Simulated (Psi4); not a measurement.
# CdF2 (SMILES [F][Cd][F]) at SVWN5/def2-TZVP (core potential)

Aim: the energy change on altering one bond length of CdF2 at SVWN5/def2-TZVP (core potential), from 2 runs. 

The results are computed with Psi4 1.11.

3 further runs of the same task are left out: 3 that didn't finish.

### Step 1. The system as given

CdF2 has 3 atoms, charge 0, and is taken as a singlet. SMILES: `[F][Cd][F]`. Geometry: a GFN1-xTB relaxation, a rough one for these elements and not checked as a minimum.

Bond lengths: Cd1–F2 1.843 Å, Cd1–F3 1.842 Å. Angles: F2–Cd1–F3 178.8°.

### Step 2. Energy and gradient at SVWN5/def2-TZVP (core potential)

Contents of cdf2.xyz:

```xyz
3
CdF2
Cd    -0.011520    -0.006620    -0.000540
F     -0.010940    -0.017380     1.842440
F      0.022460     0.024010    -1.841900
```

Contents of cdf2.py:

```python
import psi4

psi4.set_memory(1600000000)
psi4.set_num_threads(1)
psi4.set_output_file('run.log', False)

with open('cdf2.xyz') as f:
    atoms = ''.join(f.readlines()[2:])
mol = psi4.geometry('0 1\n' + atoms + 'symmetry c1')

psi4.set_options({
    'basis': 'def2-TZVP',
    'puream': True,
    'e_convergence': 1e-09,
    'd_convergence': 1e-08,
    'scf_type': 'pk',
    'dft_radial_points': 99,
    'dft_spherical_points': 590,
})

energy_value, wavefunction = psi4.gradient("scf", dft_functional={"name": "SVWN5", "x_functionals": {"LDA_X": {}}, "c_functionals": {"LDA_C_VWN": {}}}, return_wfn=True)
psi4.oeprop(wavefunction, "MULLIKEN_CHARGES", "WIBERG_LOWDIN_INDICES", "DIPOLE")
print('gradient / Eh bohr^-1')
print(energy_value.np.round(6))
print(f'energy = {wavefunction.energy():.10f} Eh')
for k, v in sorted(psi4.core.scalar_variables().items()):
    print(f'{k:45s} {v:18.10f}')
```

Started as:

```console
$ python cdf2.py
```

run.log:

```text
[...]
    !!!  WARNING: ECP capability is in beta. Please check occupations closely.  !!!
[...]
  Running in c1 symmetry.
[...]
  Nuclear repulsion =  115.028609430506620
[...]
  Multiplicity = 1
[...]
  Nalpha       = 19
  Nbeta        = 19
[...]
    Number of basis functions: 102
[...]
   @RKS iter   1:  -365.83283503154001   -6.47924e-01   7.34728e-03 ADIIS/DIIS
[...]
   @RKS iter  12:  -366.01951217841548   -9.66338e-13   7.23505e-10 DIIS
[...]
    Orbital Energies [Eh]
    ---------------------
    Doubly Occupied:
       1A    -24.059819     2A    -24.059665     3A     -4.038384
       4A     -2.589650     5A     -2.588845     6A     -2.588843
       7A     -1.033263     8A     -1.016609     9A     -0.545353
      10A     -0.525856    11A     -0.525849    12A     -0.511030
      13A     -0.511030    14A     -0.371720    15A     -0.356124
      16A     -0.342043    17A     -0.342020    18A     -0.312672
      19A     -0.312665
[...]
  @RKS Final Energy:  -366.01951217841548
   => Energetics <=
    Nuclear Repulsion Energy =            115.0286094305066200
    One-Electron Energy =                -805.0753672057766153
    Two-Electron Energy =                 358.7998202640405339
    DFT Exchange-Correlation Energy =     -34.7725746671860492
    Empirical Dispersion Energy =           0.0000000000000000
    VV10 Nonlocal Energy =                  0.0000000000000000
    Total Energy =                       -366.0195121784154821
[...]
  -Total Gradient:
     Atom            X                  Y                   Z
    ------   -----------------  -----------------  -----------------
       1        0.000500917152    -0.000654531965     0.000000000001
       2       -0.000609056341    -0.025894923079     0.000000000015
       3        0.000103679909     0.026549653484    -0.000000000016
[...]
 Multipole Moments:
 ------------------------------------------------------------------------------------
     Multipole            Electronic (a.u.)      Nuclear  (a.u.)        Total (a.u.)
 ------------------------------------------------------------------------------------
 L = 1.  Multiply by 2.5417464519 to convert [e a0] to [Debye]
 Dipole X            :          0.3510278           -0.3199634            0.0310645
 Dipole Y            :         -0.0151339            0.0130026           -0.0021313
 Dipole Z            :          0.0000000            0.0000000            0.0000000
 Magnitude           :                                                    0.0311375
[...]
  Mulliken Charges: (a.u.)
   Center  Symbol    Alpha    Beta     Spin     Total
       1    CD     9.51764  9.51764  0.00000  0.96471
       2     F     4.74116  4.74116  0.00000 -0.48231
       3     F     4.74120  4.74120  0.00000 -0.48240
   Total alpha = 19.00000, Total beta = 19.00000, Total charge =  0.00000
  Wiberg Bond Indices using Orthogonal Lowdin Orbitals:
[...]
```

The script printed:

```text
gradient / Eh bohr^-1
[[ 0.000501 -0.000655  0.      ]
 [-0.000609 -0.025895  0.      ]
 [ 0.000104  0.02655  -0.      ]]
energy = -366.0195121784 Eh
CURRENT ENERGY                                   -366.0195121784
CURRENT REFERENCE ENERGY                         -366.0195121784
DD SOLVATION ENERGY                                 0.0000000000
DFT FUNCTIONAL TOTAL ENERGY                      -366.0195121784
DFT TOTAL ENERGY                                 -366.0195121784
DFT VV10 ENERGY                                     0.0000000000
DFT XC ENERGY                                     -34.7725746672
GRID ELECTRONS ALPHA                               19.0000007336
GRID ELECTRONS BETA                                19.0000007336
GRID ELECTRONS TOTAL                               38.0000014673
NUCLEAR REPULSION ENERGY                          115.0286094305
ONE-ELECTRON ENERGY                              -805.0753672058
PCM POLARIZATION ENERGY                             0.0000000000
PE ENERGY                                           0.0000000000
SCF ITERATION ENERGY                             -366.0195121784
SCF ITERATIONS                                     12.0000000000
SCF TOTAL ENERGY                                 -366.0195121784
TWO-ELECTRON ENERGY                               358.7998202640
XC GRID RADIAL POINTS                              99.0000000000
XC GRID SPHERICAL POINTS                          590.0000000000
XC GRID TOTAL POINTS                           167172.0000000000
```

Wall time 7.8 s (1 thread of AMD EPYC 9R45 (Zen 5), shared host); peak memory 0.51 GiB.

### Step 3. The distorted shape, same level

Contents of cdf2.in:

```
memory 1600 MB

molecule geom {
  0 1
  Cd    -0.021714    -0.015809     0.551861
  F     -0.021134    -0.026569     2.394841
  F      0.022460     0.024010    -1.841900
  symmetry c1
}

set basis def2-TZVP
set puream true
set e_convergence 1e-09
set d_convergence 1e-08
set scf_type pk
set dft_radial_points 99
set dft_spherical_points 590

energy_value, wavefunction = gradient('scf', dft_functional={"name": "SVWN5", "x_functionals": {"LDA_X": {}}, "c_functionals": {"LDA_C_VWN": {}}}, return_wfn=True)
oeprop(wavefunction, 'WIBERG_LOWDIN_INDICES', 'QUADRUPOLE', 'MAYER_INDICES', title='SCF')
```

Started as:

```console
$ psi4 cdf2.in cdf2.out -n 1
```

cdf2.out:

```text
[...]
    !!!  WARNING: ECP capability is in beta. Please check occupations closely.  !!!
[...]
  Running in c1 symmetry.
[...]
  Nuclear repulsion =  101.578006756629975
[...]
  Multiplicity = 1
[...]
  Nalpha       = 19
  Nbeta        = 19
[...]
    Number of basis functions: 102
[...]
   @RKS iter   1:  -365.71426944687028   -7.67970e-01   8.20547e-03 ADIIS/DIIS
[...]
   @RKS iter  14:  -365.97253494978423   -2.44427e-12   2.42724e-09 DIIS
[...]
    Orbital Energies [Eh]
    ---------------------
    Doubly Occupied:
       1A    -24.082422     2A    -24.018779     3A     -4.059729
       4A     -2.611425     5A     -2.611425     6A     -2.607751
       7A     -1.046212     8A     -0.948908     9A     -0.551036
      10A     -0.538879    11A     -0.538878    12A     -0.534194
      13A     -0.534194    14A     -0.381603    15A     -0.347823
      16A     -0.347821    17A     -0.323309    18A     -0.276299
      19A     -0.276299
[...]
  @RKS Final Energy:  -365.97253494978423
   => Energetics <=
    Nuclear Repulsion Energy =            101.5780067566299749
    One-Electron Energy =                -778.1367886096936672
    Two-Electron Energy =                 345.2598527776823403
    DFT Exchange-Correlation Energy =     -34.6736058744028597
    Empirical Dispersion Energy =           0.0000000000000000
    VV10 Nonlocal Energy =                  0.0000000000000000
    Total Energy =                       -365.9725349497842330
[...]
  -Total Gradient:
     Atom            X                  Y                   Z
    ------   -----------------  -----------------  -----------------
       1        0.002229426837     0.101045442505     0.000000000001
       2       -0.000375661781    -0.033625231536    -0.000000000000
       3       -0.001850489640    -0.067412365805    -0.000000000000
[...]
 Multipole Moments:
 ------------------------------------------------------------------------------------
     Multipole            Electronic (a.u.)      Nuclear  (a.u.)        Total (a.u.)
 ------------------------------------------------------------------------------------
 L = 1.  Multiply by 2.5417464519 to convert [e a0] to [Debye]
 Dipole X            :          0.4776554           -0.4276603            0.0499952
 Dipole Y            :          5.1882167           -4.4207341            0.7674826
 Dipole Z            :          0.0000000            0.0000000            0.0000000
 Magnitude           :                                                    0.7691093
 L = 2.  Multiply by 1.3450342976 to convert [e a0^2] to [Debye ang]
 Quadrupole XX       :        -20.7011738            0.0926222          -20.6085516
 Quadrupole XY       :         -4.8153833            4.5878232           -0.2275602
[...]
```

Wall time 7.2 s (1 thread of AMD EPYC 9R45 (Zen 5), shared host); peak memory 0.5 GiB.

### Step 4. Outcome

At SVWN5/def2-TZVP (core potential):

```
                                                          quantity          value
                                         first shape: total energy  -366.01951 Eh
                                        first shape: dipole moment         0.08 D
                                          first shape: HOMO energy       -8.51 eV
                                          first shape: LUMO energy       -3.14 eV
                                        first shape: HOMO–LUMO gap        5.37 eV
                             first shape: largest force on an atom     1.365 eV/Å
                                     distorted shape: total energy  -365.97253 Eh
                                    distorted shape: dipole moment         1.95 D
                                      distorted shape: HOMO energy       -7.52 eV
                                      distorted shape: LUMO energy       -4.89 eV
                                    distorted shape: HOMO–LUMO gap        2.62 eV
                         distorted shape: largest force on an atom     5.197 eV/Å
energy change with the Cd1–F3 bond stretched from 1.842 to 2.394 Å       1.278 eV
```

With the Cd1–F3 bond stretched from 1.842 to 2.394 Å the energy rises by 1.28 eV (29 kcal/mol). The first shape isn't relaxed at this level, so the change isn't measured from a minimum. The largest force (first shape) is 1.37 eV/Å: the shape isn't a stationary point for this species at this level.
